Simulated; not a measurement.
# Ta in [Xe] 4f14 5d4 6s1: an all-electron calculation

Aim: the levels, the sizes of the orbitals and the parts of the energy of neutral tantalum.

The numbers are computed with a radial shooting solver on a logarithmic mesh, Libxc functionals (scalar-relativistic Kohn-Sham, PBEsol, spin-polarised, spherical densities, point nucleus; open shells are filled with parallel spins first), except any that are marked as measured or tabulated.

### 1 The atom as given

| Property | Result |
| --- | --- |
| element | tantalum (Z = 73) |
| charge | 0 |
| electrons | 73 |
| configuration | [Xe] 4f14 5d4 6s1 |

Outer shells as boxes (Hund's rule):

Ta
```
[Xe] core
4f [↑↓][↑↓][↑↓][↑↓][↑↓][↑↓][↑↓]
5d [↑ ][↑ ][↑ ][↑ ][  ]
6s [↑ ]
```

In the logs a row gives level, spin channel, occupation and eigenvalue; Etot, Ekin, Encl (electron-nucleus), Eh (Hartree) and Exc are energies, all in hartree; err is the last residual, it the number of iterations.

### 2 The run

Input:

```text
Z 73
configuration [Xe] 4f14 5d4 6s1
relativity scalar-relativistic
functional pbe_sol,pbe_sol
spin polarised
nucleus point
c 137.035999084
```

Log:

```text
1s      1   1.0000       -2474.86990226
2s      1   1.0000        -425.14804792
2p      1   3.0000        -372.58220791
3s      1   1.0000         -97.31996513
3p      1   3.0000         -81.68877454
3d      1   5.0000         -63.44968106
4s      1   1.0000         -19.76360967
4p      1   3.0000         -14.63583697
4d      1   5.0000          -8.07573427
4f      1   7.0000          -0.82867575
5s      1   1.0000          -2.62066419
5p      1   3.0000          -1.39886903
5d      1   4.0000          -0.12144392
6s      1   1.0000          -0.20551912
1s      2   1.0000       -2474.86972549
2s      2   1.0000        -425.14354323
2p      2   3.0000        -372.57859878
3s      2   1.0000         -97.31883369
3p      2   3.0000         -81.68747635
3d      2   5.0000         -63.44695193
4s      2   1.0000         -19.76012760
4p      2   3.0000         -14.63248783
4d      2   5.0000          -8.07150281
4f      2   7.0000          -0.81729144
5s      2   1.0000          -2.57531423
5p      2   3.0000          -1.33412610
5d      2   0.0000          -0.01932800
6s      2   0.0000          -0.09840660
Etot -15599.95057306366
Ekin 17141.596470681157
Encl -38540.88967619845
Eh 6110.002189656017
Exc -310.6595572023828
err 8.56761269761245e-09
it 16
```

### 3 Shells

Radial moments (bohr):

```tsv
level	occupation	energy (eV)	<r>	outermost maximum (interpolated)	90 % within	nodes
1s up	1	-67345	0.01866	0.0117	0.0340	0
1s down	1	-67345	0.01866	0.0117	0.0340	0
2s up	1	-11568.9	0.07896	0.0669	0.122	1
2s down	1	-11568.7	0.07896	0.0669	0.122	1
2p up	3	-10138.5	0.07058	0.0548	0.115	0
2p down	3	-10138.4	0.07058	0.0548	0.115	0
3s up	1	-2648.2	0.2049	0.189	0.300	2
3s down	1	-2648.2	0.2049	0.189	0.300	2
3p up	3	-2222.9	0.2049	0.187	0.306	1
3p down	3	-2222.8	0.2049	0.187	0.306	1
3d up	5	-1726.6	0.1857	0.152	0.288	0
3d down	5	-1726.5	0.1857	0.152	0.288	0
4s up	1	-537.80	0.4588	0.429	0.659	3
4s down	1	-537.70	0.4588	0.429	0.659	3
4p up	3	-398.26	0.4878	0.450	0.709	2
4p down	3	-398.17	0.4878	0.450	0.709	2
4d up	5	-219.75	0.5233	0.461	0.785	1
4d down	5	-219.64	0.5231	0.461	0.785	1
5s up	1	-71.312	1.105	0.990	1.59	4
5s down	1	-70.078	1.097	0.987	1.58	4
5p up	3	-38.065	1.307	1.13	1.92	3
5p down	3	-36.303	1.291	1.12	1.89	3
4f up	7	-22.549	0.6432	0.441	1.08	0
4f down	7	-22.240	0.6372	0.441	1.07	0
6s up	1	-5.592	3.286	2.78	4.87	5
5d up	4	-3.305	2.350	1.64	3.86	2
```

The radial density on a logarithmic grid:

```tsv
r (bohr)	4πr²ρ (e/bohr)
0.000802	5.151
0.00128	10.53
0.00201	20.43
0.00320	37.58
0.00505	61.93
0.00803	88.01
0.0127	99.65
0.0200	90.97
0.0318	95.81
0.0502	130.3
0.0798	116.2
0.126	110.1
0.200	105.5
0.316	61.84
0.502	66.83
0.793	25.48
1.26	11.91
1.99	3.664
3.16	1.160
4.99	0.2226
```

Slater integrals of the outer shells (eV):

```tsv
integral	shells	value
F0	5d, 5d	10.645
F2	5d, 5d	5.192
F4	5d, 5d	3.320
F0	5d, 6s	8.458
G2	5d, 6s	2.852
F0	5d, 4f	14.387
F2	5d, 4f	2.866
F4	5d, 4f	1.296
G1	5d, 4f	1.156
G3	5d, 4f	0.948
```

X-ray form factor f at sin θ/λ (1/Å): 0.05: 71.83, 0.15: 65.37, 0.25: 58.13, 0.4: 48.35, 0.6: 38.16, 1: 25.02, 1.5: 17.20.

### 4 What came out

```
                        quantity                   value
                    total energy     -15599.9506 hartree
exchange-correlation share of it                  1.99 %
                            −T/E                  1.0988
          highest occupied level        5d up, -3.305 eV
    most extended occupied level  6s up, <r> = 3.29 bohr
 radius at density 0.001 e/bohr³               4.75 bohr
    maxima of the radial density                       4
```

**Reading.** The radial density shows 4 maxima for 6 occupied principal shells; where shells overlap, one shows as a shoulder or not at all. Relativity lifts −T/E to 1.099. This is not the tabulated ground configuration, so its levels and sizes aren't those of the ground state, and no measured value stands beside it.

Time and hardware: the run behind this needed 0.39 s of wall time on one thread (processor not recorded).
